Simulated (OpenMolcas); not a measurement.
# A workflow on C7H9N (benzylamine)

Wanted: a single-point energy (HF/ANO-RCC-VDZ), then the energy (CASSCF(4,4)/ANO-RCC-VDZ), then the energy (CASPT2(4,4)/ANO-RCC-VDZ) of C7H9N (benzylamine). 

The results are computed with OpenMolcas 26.06.

**1. The system as given**

C7H9N: 17 atoms, total charge 0, spin state singlet. As SMILES, `NCc1ccccc1`. The shape is that of a GFN2-xTB optimisation. This is one conformer, not always the lowest.

Some bond lengths: N1–C2 1.460 Å, C2–C3 1.510 Å, C3–C4 1.390 Å, C4–C5 1.383 Å, C5–C6 1.385 Å, C6–C7 1.385 Å, C3–C8 1.390 Å, C7–C8 1.383 Å, N1–H9 1.015 Å, N1–H10 1.015 Å, C2–H11 1.093 Å, C2–H12 1.093 Å, C4–H13 1.082 Å, C5–H14 1.081 Å, C6–H15 1.080 Å, C7–H16 1.080 Å. Some angles: N1–C2–C3 113.0°, C2–C3–C4 120.5°, C2–C3–C8 120.5°, C4–C3–C8 118.8°, C3–C4–C5 120.6°, C4–C5–C6 120.1°, C5–C6–C7 119.7°, C6–C7–C8 120.1°, C3–C8–C7 120.6°, N1–C2–H11 107.4°.

**2. A single-point energy at HF/ANO-RCC-VDZ (DKH2, RICD fitting) (run 1)**

step1.input reads:

```
* C7H9N Hartree-Fock

&GATEWAY
  Coord
  17
  angstrom
  N        2.638470       0.084130       0.557720
  C        1.676630      -0.954130       0.200930
  C        0.280360      -0.418590      -0.005830
  C       -0.116480       0.054360      -1.250880
  C       -1.368760       0.615900      -1.424650
  C       -2.240100       0.715580      -0.353330
  C       -1.853160       0.249800       0.891840
  C       -0.600280      -0.311070       1.063800
  H        2.344570       0.547550       1.411900
  H        2.671860       0.788710      -0.172710
  H        2.037320      -1.432820      -0.713630
  H        1.682830      -1.695230       1.004910
  H        0.561310      -0.023750      -2.090050
  H       -1.666190       0.976000      -2.399010
  H       -3.218020       1.153530      -0.489400
  H       -2.529630       0.324420       1.731000
  H       -0.300730      -0.674390       2.037390
  Basis=ANO-RCC-VDZ
  Group=NoSym
  RICD

&SEWARD

&SCF
  PrOrbitals=1 1
```

The run is started by

```bash
$ export MOLCAS_MEM=1860
$ pymolcas step1.input > step1.log
```

Output:

```text
--- Start Module: gateway ---
[...]
--- Stop Module: gateway /rc=_RC_ALL_IS_WELL_ ---
--- Start Module: seward ---
[...]
      Basis functions           90
--- Stop Module: seward /rc=_RC_ALL_IS_WELL_ ---
[...]
--- Start Module: scf ---
[...]
       Convergence after  11 Iterations
[...]
::    Total SCF energy                               -324.8320864864
[...]
      Total spin, S                                     0.0000000000
[...]
      Total electronic charge=   58.000000
      Total            charge=   -0.000000
[...]
      Dipole Moment (debye):
      Origin of the operator (angstrom)=   -0.1132    0.0053   -0.0225
                   X= -1.6281E+00               Y=  7.3915E-01               Z= -2.2403E-01           Total=  1.8020E+00
      Quadrupole Moment (debye*angstrom):
[...]
--- Stop Module: scf /rc=_RC_ALL_IS_WELL_ ---
[...]
```

Run time: 4.8 s. Hardware: 1 thread of Arm Neoverse V1, shared host; peak memory 0.084 GiB.

**3. The energy at CASSCF(4,4)/ANO-RCC-VDZ (DKH2, RICD fitting) (run 2)**

step2.inp reads:

```
* C7H9N CASSCF
>>> EXPORT MOLCAS_PRINT=2

&GATEWAY
  Coord
  17
  angstrom
  N        2.638470       0.084130       0.557720
  C        1.676630      -0.954130       0.200930
  C        0.280360      -0.418590      -0.005830
  C       -0.116480       0.054360      -1.250880
  C       -1.368760       0.615900      -1.424650
  C       -2.240100       0.715580      -0.353330
  C       -1.853160       0.249800       0.891840
  C       -0.600280      -0.311070       1.063800
  H        2.344570       0.547550       1.411900
  H        2.671860       0.788710      -0.172710
  H        2.037320      -1.432820      -0.713630
  H        1.682830      -1.695230       1.004910
  H        0.561310      -0.023750      -2.090050
  H       -1.666190       0.976000      -2.399010
  H       -3.218020       1.153530      -0.489400
  H       -2.529630       0.324420       1.731000
  H       -0.300730      -0.674390       2.037390
  Basis=ANO-RCC-VDZ
  Group=NoSym
  RICD

&SEWARD

&RASSCF
  FileOrb=$CurrDir/step1.ScfOrb
  Spin=1
  Nactel=4 0 0
  Inactive=27
  Ras2=4
  OrbListing=Nothing
  OrbAppear=Compact
```

The run is started by

```bash
$ export MOLCAS_MEM=1860
$ pymolcas step2.inp > step2.log
```

Output:

```text
--- Start Module: gateway ---
[...]
--- Stop Module: gateway /rc=_RC_ALL_IS_WELL_ ---
--- Start Module: seward ---
[...]
      Basis functions           90
--- Stop Module: seward /rc=_RC_ALL_IS_WELL_ ---
[...]
--- Start Module: rasscf ---
[...]
      Number of active orbitals                  4
[...]
      Spin quantum number                      0.0
[...]
      Active orbitals                            4
[...]
      Number of CSFs                            20
[...]
      Number of root(s) required                 1
[...]
 ###    WARNING: Large orbital rotation.                                     ###
 ###############################################################################
      Molecular orbital  31 of symmetry 1 MO space 2  weight is    0.269960
[...]
 ###    WARNING: Large orbital rotation.                                     ###
 ###############################################################################
      Molecular orbital  34 of symmetry 1 MO space 3  weight is    0.293546
[...]
 ###    WARNING: Large orbital rotation.                                     ###
 ###############################################################################
      Molecular orbital  30 of symmetry 1 MO space 2  weight is    0.377775
[...]
      Convergence after 37 iterations
[...]
      printout of CI-coefficients larger than  0.05 for root  1
      energy=    -324.873596
      conf/sym  1111     Coeff  Weight
             1  2200  -0.96709 0.93525
             6  2020   0.07314 0.00535
             7  20ud   0.06732 0.00453
             8  2002   0.10657 0.01136
             9  ud20   0.06595 0.00435
            11  ud02  -0.06806 0.00463
[...]
      Natural orbitals and occupation numbers for root  1
      sym 1:   1.934119   1.934366   0.066459   0.065056
      ************************************************************************************************************************
      *                                                    Final results                                                     *
[...]
::    RASSCF root number  1 Total energy:   -324.87359610
[...]
      Total electronic charge=   58.000000
      Total            charge=   -0.000000
[...]
      Dipole Moment (debye):
      Origin of the operator (angstrom)=   -0.1132    0.0053   -0.0225
                   X= -1.6318E+00               Y=  7.3484E-01               Z= -2.5793E-01           Total=  1.8081E+00
      Quadrupole Moment (debye*angstrom):
[...]
--- Stop Module: rasscf /rc=_RC_ALL_IS_WELL_ ---
[...]
```

It took 10 s on 1 thread of Arm Neoverse V1, shared host; peak memory 0.084 GiB.

**4. The energy at CASPT2(4,4)/ANO-RCC-VDZ (DKH2, RICD fitting, ipea shift 0.25 Eh, pt2 variant SS) (run 3)**

step3.inp reads:

```
* C7H9N CASPT2
&GATEWAY
COORD
17
angstrom
N        2.638470       0.084130       0.557720
C        1.676630      -0.954130       0.200930
C        0.280360      -0.418590      -0.005830
C       -0.116480       0.054360      -1.250880
C       -1.368760       0.615900      -1.424650
C       -2.240100       0.715580      -0.353330
C       -1.853160       0.249800       0.891840
C       -0.600280      -0.311070       1.063800
H        2.344570       0.547550       1.411900
H        2.671860       0.788710      -0.172710
H        2.037320      -1.432820      -0.713630
H        1.682830      -1.695230       1.004910
H        0.561310      -0.023750      -2.090050
H       -1.666190       0.976000      -2.399010
H       -3.218020       1.153530      -0.489400
H       -2.529630       0.324420       1.731000
H       -0.300730      -0.674390       2.037390
BASIS
ANO-RCC-VDZ
GROUP
NoSym
RICD
&SEWARD
&RASSCF
FILEORB
$CurrDir/step2.RasOrb
SPIN
1
NACTEL
4 0 0
INACTIVE
27
RAS2
4
ORBLISTING
Nothing
ORBAPPEAR
Compact
&CASPT2
IMAGINARY
0.2
```

The run is started by

```bash
$ export MOLCAS_MEM=1860
$ pymolcas step3.inp > step3.log
```

Output:

```text
--- Start Module: gateway ---
[...]
--- Stop Module: gateway /rc=_RC_ALL_IS_WELL_ ---
[...]
      Basis functions           90
[...]
--- Start Module: rasscf ---
[...]
      Number of active orbitals                  4
[...]
      Spin quantum number                      0.0
[...]
      Active orbitals                            4
[...]
      Number of CSFs                            20
[...]
      Number of root(s) required                 1
[...]
      Convergence after  4 iterations
[...]
      printout of CI-coefficients larger than  0.05 for root  1
      energy=    -324.873596
      conf/sym  1111     Coeff  Weight
             1  2200  -0.96709 0.93525
             6  2020   0.07313 0.00535
             7  20ud   0.06731 0.00453
             8  2002   0.10659 0.01136
             9  ud20   0.06594 0.00435
            11  ud02  -0.06805 0.00463
[...]
      Natural orbitals and occupation numbers for root  1
      sym 1:   1.934120   1.934366   0.066459   0.065055
      ************************************************************************************************************************
      *                                                    Final results                                                     *
[...]
::    RASSCF root number  1 Total energy:   -324.87359610
[...]
      Total electronic charge=   58.000000
      Total            charge=   -0.000000
[...]
      Dipole Moment (debye):
      Origin of the operator (angstrom)=   -0.1132    0.0053   -0.0225
                   X= -1.6318E+00               Y=  7.3483E-01               Z= -2.5793E-01           Total=  1.8081E+00
      Quadrupole Moment (debye*angstrom):
[...]
--- Stop Module: rasscf /rc=_RC_ALL_IS_WELL_ ---
[...]
--- Start Module: caspt2 ---
[...]
      E2 (Variational):          -0.6810340228
      Total energy:            -325.5546301257
[...]
      Reference weight:           0.79410
[...]
::    CASPT2 Root  1     Total energy:   -325.55463013
[...]
--- Stop Module: caspt2 /rc=_RC_ALL_IS_WELL_ ---
[...]
```

It took 6.3 s on 1 thread of Arm Neoverse V1, shared host; peak memory 0.084 GiB.

**5. Summary of results**

| quantity | value |
| --- | --- |
| run 1, HF/ANO-RCC-VDZ: total energy | -324.83209 Eh |
| run 1, HF/ANO-RCC-VDZ: dipole moment | 1.80 D |
| run 1, HF/ANO-RCC-VDZ: HOMO energy | -9.20 eV |
| run 1, HF/ANO-RCC-VDZ: LUMO energy | 2.39 eV |
| run 1, HF/ANO-RCC-VDZ: HOMO–LUMO gap | 11.58 eV |
| run 2, CASSCF(4,4)/ANO-RCC-VDZ: total energy | -324.87360 Eh |
| run 2, CASSCF(4,4)/ANO-RCC-VDZ: dipole moment (CASSCF density) | 1.81 D |
| run 3, CASPT2(4,4)/ANO-RCC-VDZ: total energy | -325.55463 Eh |
| run 3, CASPT2(4,4)/ANO-RCC-VDZ: dipole moment (CASSCF density) | 1.81 D |

Mulliken charges (run 2, CASSCF(4,4)/ANO-RCC-VDZ) run from -0.60 on N1 to +0.21 on H10. Mulliken charges (run 3, CASPT2(4,4)/ANO-RCC-VDZ) of the CASSCF density run from -0.60 on N1 to +0.21 on H10.
